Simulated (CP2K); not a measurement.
# C3H8OSi (SMILES C=CO[SiH2]C): PM3, part 2 of 2

CP2K 2026.2. Earlier steps stand in the parts before.

## Step 3: The distorted shape at the same level

molecule.inp reads:

```
&GLOBAL
    PROJECT_NAME molecule
    RUN_TYPE ENERGY
    PRINT_LEVEL MEDIUM
&END
&FORCE_EVAL
    METHOD QUICKSTEP
    &DFT
        &QS
            METHOD PM3
            EPS_DEFAULT 1.0E-10
            &SE
                &COULOMB
                    CUTOFF [angstrom] 50
                    RC_RANGE [angstrom] 0
                &END
                &EXCHANGE
                    CUTOFF [angstrom] 50
                    RC_RANGE [angstrom] 0
                &END
            &END
        &END
        # isolated system
        &POISSON
            PERIODIC NONE
            POISSON_SOLVER ANALYTIC
        &END
        &SCF
            SCF_GUESS ATOMIC
            EPS_SCF 1.0E-07
            MAX_SCF 100
            ADDED_MOS 2
            &DIAGONALIZATION
                ALGORITHM STANDARD
            &END
            &MIXING
                METHOD DIRECT_P_MIXING
                ALPHA 0.4
            &END
        &END
        &PRINT
            &MOMENTS
                PERIODIC F
                REFERENCE COM
                MAX_MOMENT 1
            &END
            &MO ON
                ENERGIES T
                OCCUPATION_NUMBERS T
                NDIGITS 6
                &EACH
                    QS_SCF 0
                &END
                ADD_LAST NUMERIC
            &END
            &HIRSHFELD OFF
            &END
        &END
    &END
    &SUBSYS
        # box in angstrom
        &CELL
            ABC 15.9 15 18.4
            PERIODIC NONE
        &END
        &COORD
            C     -1.805700    -0.473800     2.711100
            C     -1.202200    -0.513800     1.539000
            O     -1.875700    -0.850900     0.367000
            Si    -0.954300    -0.881700    -1.075600
            C     -0.699800     0.783200    -1.784700
            H     -2.919400    -0.613800     2.749800
            H     -1.312200    -0.160500     3.619200
            H      1.010000    -0.089600     1.387400
            H     -1.823600    -1.660100    -2.004000
            H      0.266200    -1.600300    -0.860100
            H     -0.096000     1.386900    -1.065700
            H     -1.616500     1.342800    -1.919700
            H     -0.223600     0.751700    -2.739500
        &END
        &TOPOLOGY
            &CENTER_COORDINATES
            &END
        &END
    &END
&END
```

Started as:

```bash
$ OMP_NUM_THREADS=1 cp2k.psmp molecule.inp > molecule.out
```

The program printed:

```text
CP2K| version string:                                       CP2K version 2026.2
 CP2K| Input file name                                              molecule.inp

 GLOBAL| Basis set file name                                           BASIS_SET
 GLOBAL| Potential file name                                           POTENTIAL
 GLOBAL| Coordinate file name                                      __STD_INPUT__
 GLOBAL| Method name                                                        CP2K
 GLOBAL| Project name                                                   molecule
 GLOBAL| Run type                                                         ENERGY
 GLOBAL| FFT library                                                       FFTW3
 GLOBAL| Diagonalization library                                       ScaLAPACK
 GLOBAL| Global print level                                               MEDIUM
 GLOBAL| Total number of message passing processes                             1
 GLOBAL| Number of threads for this process                                    1
 GLOBAL| CPU model name                                                  UNKNOWN

 CELL| Volume [angstrom^3]:                                          4388.400000
 CELL| Vector a [angstrom]:      15.900     0.000     0.000   |a| =    15.900000
 CELL| Vector b [angstrom]:       0.000    15.000     0.000   |b| =    15.000000
 CELL| Vector c [angstrom]:       0.000     0.000    18.400   |c| =    18.400000
 CELL| Angle (b,c), alpha [degree]:                                    90.000000
 CELL| Angle (a,c), beta  [degree]:                                    90.000000
 CELL| Angle (a,b), gamma [degree]:                                    90.000000
 CELL| Numerically orthorhombic:                                             YES
 CELL| Periodicity                                                          NONE

 GENERATE|  Preliminary Number of Bonds generated:                             0
 GENERATE|  Achieved consistency in connectivity generation.

                                   2008 - 2015

 SEMIEMPIRICAL|                             Coulomb Integral cutoff/taper values
 SEMIEMPIRICAL| Cutoff [a.u.]                                             94.486
 SEMIEMPIRICAL| Taper  [a.u.]                                             94.486
 SEMIEMPIRICAL| Range  [a.u.]                                              0.000

 SEMIEMPIRICAL|                            Exchange Integral cutoff/taper values
 SEMIEMPIRICAL| Cutoff [a.u.]                                             94.486
 SEMIEMPIRICAL| Taper  [a.u.]                                             94.486
 SEMIEMPIRICAL| Range  [a.u.]                                              0.000

 ATOMIC KIND INFORMATION

  1. Atomic kind: C                                     Number of atoms:       3

     Orbital Basis Set                                             Carbon_STO-6G

       Number of orbital shell sets:                                           2
       Number of orbital shells:                                               2
       Number of primitive Cartesian functions:                               12
       Number of Cartesian basis functions:                                    4
       Number of spherical basis functions:                                    4
       Norm type:                                                              2

     AE Potential information for                                         Carbon
       Gaussian exponent of the core charge distribution:               3.373250
       Electronic configuration (s p d ...):                       2   2   0   0

  2. Atomic kind: O                                     Number of atoms:       1

     Orbital Basis Set                                             Oxygen_STO-6G

       Number of orbital shell sets:                                           2
       Number of orbital shells:                                               2
       Number of primitive Cartesian functions:                               12
       Number of Cartesian basis functions:                                    4
       Number of spherical basis functions:                                    4
       Norm type:                                                              2

     AE Potential information for                                         Oxygen
       Gaussian exponent of the core charge distribution:               3.753049
       Electronic configuration (s p d ...):                       2   4   0   0

  3. Atomic kind: Si                                    Number of atoms:       1

     Orbital Basis Set                                            Silicon_STO-6G

       Number of orbital shell sets:                                           2
       Number of orbital shells:                                               2
       Number of primitive Cartesian functions:                               12
       Number of Cartesian basis functions:                                    4
       Number of spherical basis functions:                                    4
       Norm type:                                                              2

     AE Potential information for                                        Silicon
       Gaussian exponent of the core charge distribution:               1.623245
       Electronic configuration (s p d ...):                       2   2   0   0

  4. Atomic kind: H                                     Number of atoms:       8

     Orbital Basis Set                                           Hydrogen_STO-6G

       Number of orbital shell sets:                                           1
       Number of orbital shells:                                               1
       Number of primitive Cartesian functions:                                6
       Number of Cartesian basis functions:                                    1
       Number of spherical basis functions:                                    1
       Norm type:                                                              2

     AE Potential information for                                       Hydrogen
       Gaussian exponent of the core charge distribution:              12.500000
       Electronic configuration (s p d ...):                       1   0   0   0

 MOLECULE KIND INFORMATION

 All atoms are their own molecule, skipping detailed information

 TOTAL NUMBERS AND MAXIMUM NUMBERS

  Total number of            - Atomic kinds:                                   4
                             - Atoms:                                         13
                             - Shell sets:                                    18
                             - Shells:                                        18
                             - Primitive Cartesian functions:                108
                             - Cartesian basis functions:                     28
                             - Spherical basis functions:                     28

  Maximum angular momentum of the orbital basis functions:                     1

 MODULE QUICKSTEP: ATOMIC COORDINATES IN ANGSTROM

   Atom Kind Element         X             Y             Z       Z(eff)     Mass
      1    1 C     6      7.099000      7.162800     11.471250   4.0000  12.0107
      2    1 C     6      7.702500      7.122800     10.299150   4.0000  12.0107
      3    2 O     8      7.029000      6.785700      9.127150   6.0000  15.9994
      4    3 Si   14      7.950400      6.754900      7.684550   4.0000  28.0855
      5    1 C     6      8.204900      8.419800      6.975450   4.0000  12.0107
      6    4 H     1      5.985300      7.022800     11.509950   1.0000   1.0079
      7    4 H     1      7.592500      7.476100     12.379350   1.0000   1.0079
      8    4 H     1      9.914700      7.547000     10.147550   1.0000   1.0079
      9    4 H     1      7.081100      5.976500      6.756150   1.0000   1.0079
     10    4 H     1      9.170900      6.036300      7.900050   1.0000   1.0079
     11    4 H     1      8.808700      9.023500      7.694450   1.0000   1.0079
     12    4 H     1      7.288200      8.979400      6.840450   1.0000   1.0079
     13    4 H     1      8.681100      8.388300      6.020650   1.0000   1.0079

 SCF PARAMETERS         Density guess:                                    ATOMIC
                        --------------------------------------------------------
                        max_scf:                                             100
                        max_scf_history:                                       0
                        max_diis:                                              4
                        --------------------------------------------------------
                        eps_scf:                                        1.00E-07
                        eps_scf_history:                                0.00E+00
                        eps_diis:                                       1.00E-01
                        eps_eigval:                                     1.00E-05
                        --------------------------------------------------------
                        level_shift [a.u.]:                             0.000000
                        added MOs                                         2    0
                        --------------------------------------------------------
                        Mixing method:                           DIRECT_P_MIXING
                        --------------------------------------------------------
                        No outer SCF

 PW_GRID| Information for grid number                                          1
 PW_GRID| Cutoff [a.u.]                                                      1.0
 PW_GRID| spherical cutoff:                                                   NO
 PW_GRID|   Bounds   1             -7       7                Points:          15
 PW_GRID|   Bounds   2             -7       7                Points:          15
 PW_GRID|   Bounds   3             -7       7                Points:          15
 PW_GRID| Volume element (a.u.^3)   8.775         Volume (a.u.^3)     29614.3915
 PW_GRID| Grid span                                                    FULLSPACE

 POISSON| Solver                                                        ANALYTIC
 POISSON| Periodicity                                                       NONE

 Extrapolation method: initial_guess

 Number of electrons:                                                         30
 Number of occupied orbitals:                                                 15
 Number of molecular orbitals:                                                17

 Number of orbital functions:                                                 28
 Number of independent orbital functions:                                     28

 SCF WAVEFUNCTION OPTIMIZATION

  Step     Update method      Time    Convergence         Total energy    Change
  ------------------------------------------------------------------------------
     1 P_Mix/Diag. 0.40E+00    0.0     0.92406877       -23.4002742402 -2.34E+01
     2 P_Mix/Diag. 0.40E+00    0.0     0.53529431       -25.8184552238 -2.42E+00
     3 P_Mix/Diag. 0.40E+00    0.0     0.31758806       -27.6256997451 -1.81E+00
     4 P_Mix/Diag. 0.40E+00    0.0     0.19009929       -28.8436115868 -1.22E+00
     5 P_Mix/Diag. 0.40E+00    0.0     0.12294293       -29.6239560650 -7.80E-01
     6 P_Mix/Diag. 0.40E+00    0.0     0.08156843       -30.1107121545 -4.87E-01
     7 DIIS/Diag.  0.35E-02    0.0     0.07718238       -30.4098087082 -2.99E-01
     8 DIIS/Diag.  0.69E-03    0.0     0.00511414       -30.8703899511 -4.61E-01
     9 DIIS/Diag.  0.98E-03    0.0     0.02673035       -30.8703775383  1.24E-05
    10 DIIS/Diag.  0.69E-02    0.0     0.03019875       -30.8694054736  9.72E-04
    11 DIIS/Diag.  0.56E-03    0.0     0.00269284       -30.8703926871 -9.87E-04
    12 DIIS/Diag.  0.81E-04    0.0     0.00032361       -30.8704011670 -8.48E-06
    13 DIIS/Diag.  0.48E-04    0.0     0.00024515       -30.8704012826 -1.16E-07
    14 DIIS/Diag.  0.22E-04    0.0     0.00013195       -30.8704013223 -3.97E-08
    15 DIIS/Diag.  0.62E-05    0.0     0.00004189       -30.8704013313 -8.96E-09
    16 DIIS/Diag.  0.12E-05    0.0     0.00000484       -30.8704013324 -1.16E-09
    17 DIIS/Diag.  0.36E-06    0.0     0.00000150       -30.8704013325 -3.44E-11
    18 DIIS/Diag.  0.84E-07    0.0     0.00000013       -30.8704013325 -3.96E-12
    19 DIIS/Diag.  0.70E-07    0.0     0.00000027       -30.8704013325 -9.95E-14
    20 DIIS/Diag.  0.36E-07    0.0     0.00000011       -30.8704013325 -7.11E-14
    21 DIIS/Diag.  0.37E-07    0.0     0.00000004       -30.8704013325 -2.84E-14

  *** SCF run converged in    21 steps ***

  Core-core repulsion energy [eV]:                           2007.38934692508246
  Core Hamiltonian energy [eV]:                             -1285.65225488462784
  Two-electron integral energy [eV]:                        -3123.52686500898380
  Electronic energy [eV]:                                   -2847.41568738911974

  Total energy [eV]:                                         -840.02634046403728

  Atomic reference energy [eV]:                               842.99602146546920
  Heat of formation [kcal/mol]:                                68.48247620485621

 MO| EIGENVALUES AND OCCUPATION NUMBERS
 MO|
 MO|  Index      Eigenvalue [a.u.]        Eigenvalue [eV]             Occupation
 MO|      1              -1.334391             -36.310615               2.000000
 MO|      2              -1.086037             -29.552582               2.000000
 MO|      3              -1.074301             -29.233228               2.000000
 MO|      4              -0.713519             -19.415830               2.000000
 MO|      5              -0.609654             -16.589537               2.000000
 MO|      6              -0.578198             -15.733557               2.000000
 MO|      7              -0.553153             -15.052057               2.000000
 MO|      8              -0.516269             -14.048388               2.000000
 MO|      9              -0.508554             -13.838445               2.000000
 MO|     10              -0.503875             -13.711128               2.000000
 MO|     11              -0.454480             -12.367018               2.000000
 MO|     12              -0.410794             -11.178264               2.000000
 MO|     13              -0.396081             -10.777908               2.000000
 MO|     14              -0.338713              -9.216844               2.000000
 MO|     15              -0.335742              -9.135997               2.000000
 MO|     16              -0.041997              -1.142805               0.000000
 MO|     17               0.025145               0.684229               0.000000
 MO| Sum:                                                              30.000000
 MO| E(Fermi):           -0.335742 a.u.         -9.135997 eV
 MO| Band gap:            0.293744 a.u.          7.993191 eV

 POPULATION ANALYSIS

  # Atom   Element   Kind        Atomic population                    Net charge
       1      C         1                 4.297621                     -0.297621
       2      C         1                 3.929434                      0.070566
       5      C         1                 4.304597                     -0.304597
       3      O         2                 6.339790                     -0.339790
       4      Si        3                 3.285757                      0.714243
       6      H         4                 0.890292                      0.109708
       7      H         4                 0.892589                      0.107411
       8      H         4                 0.996301                      0.003699
       9      H         4                 1.115061                     -0.115061
      10      H         4                 1.126669                     -0.126669
      11      H         4                 0.942755                      0.057245
      12      H         4                 0.940603                      0.059397
      13      H         4                 0.938530                      0.061470
 # Total charge                          30.000000                     -0.000000

 SE_DIPOLE| Dipole type                                             non-periodic
 SE_DIPOLE| Moment [a.u.]          -0.37354260      -0.23460391       0.56735185
 SE_DIPOLE| Moment [Debye]         -0.94945050      -0.59630360       1.44206443
 SE_DIPOLE| Derivative [a.u.]       0.00000000       0.00000000       0.00000000

 ENERGY| Total FORCE_EVAL ( QS ) energy [hartree]            -30.870401332479155

 MEMORY| Estimated peak process memory [MiB]                                 138

 -------------------------------------------------------------------------------
 ----                             MULTIGRID INFO                            ----
 -------------------------------------------------------------------------------
 total grid count     :          1806              cutoff [a.u.]            1.00

 -------------------------------------------------------------------------------
 -                                                                             -
 -                                T I M I N G                                  -
 -                                                                             -
 -------------------------------------------------------------------------------
 SUBROUTINE                       CALLS  ASD         SELF TIME        TOTAL TIME
                                MAXIMUM       AVERAGE  MAXIMUM  AVERAGE  MAXIMUM
 CP2K                                 1  1.0    0.003    0.003    0.050    0.050
 qs_energies                          1  2.0    0.000    0.000    0.042    0.042
 scf_env_do_scf                       1  3.0    0.000    0.000    0.040    0.040
 scf_env_do_scf_inner_loop           21  4.0    0.002    0.002    0.040    0.040
 qs_scf_new_mos                      21  5.0    0.000    0.000    0.027    0.027
 calculate_dm_sparse                 21  6.0    0.000    0.000    0.015    0.015
 cp_dbcsr_plus_fm_fm_t               21  7.0    0.000    0.000    0.015    0.015
 dbcsr_multiply_generic              21  8.0    0.001    0.001    0.012    0.012
 qs_ks_update_qs_env                 21  5.0    0.000    0.000    0.009    0.009
 rebuild_ks_matrix                   21  6.0    0.000    0.000    0.008    0.008
 build_se_fock_matrix                21  7.0    0.000    0.000    0.008    0.008
 build_fock_matrix_coulomb           21  8.0    0.002    0.002    0.006    0.006
 make_m2s                            42  9.0    0.000    0.000    0.005    0.005
 qs_diis_b_step                      20  6.0    0.000    0.000    0.004    0.004
 qs_init_subsys                       1  2.0    0.001    0.001    0.004    0.004
 -------------------------------------------------------------------------------

 -------------------------------------------------------------------------------
```

Wall time 0.32 s (1 thread of Arm Neoverse V1, shared host).

## Step 4: Results

What follows sums up all 2 parts.

Level: PM3.

| quantity | value |
| --- | --- |
| first shape: total energy | -31.06342 Eh |
| first shape: dipole moment | 2.12 D |
| first shape: HOMO energy | -9.18 eV |
| first shape: LUMO energy | 0.72 eV |
| first shape: HOMO–LUMO gap | 9.90 eV |
| first shape: heat of formation | -52.6 kcal/mol |
| distorted shape: total energy | -30.87040 Eh |
| distorted shape: dipole moment | 1.83 D |
| distorted shape: HOMO energy | -9.14 eV |
| distorted shape: LUMO energy | -1.14 eV |
| distorted shape: HOMO–LUMO gap | 7.99 eV |
| distorted shape: heat of formation | 68.5 kcal/mol |
| energy change with the C2–H8 bond stretched from 1.129 to 2.258 Å | 5.252 eV |

What this shows: One bond (distorted shape) is far stretched, which a spin-restricted single reference describes badly. With the C2–H8 bond stretched from 1.129 to 2.258 Å the energy rises by 5.25 eV (121 kcal/mol). The first shape isn't relaxed at this level, so the change isn't measured from a minimum. A restricted reference can't describe the breaking bond well at this length.
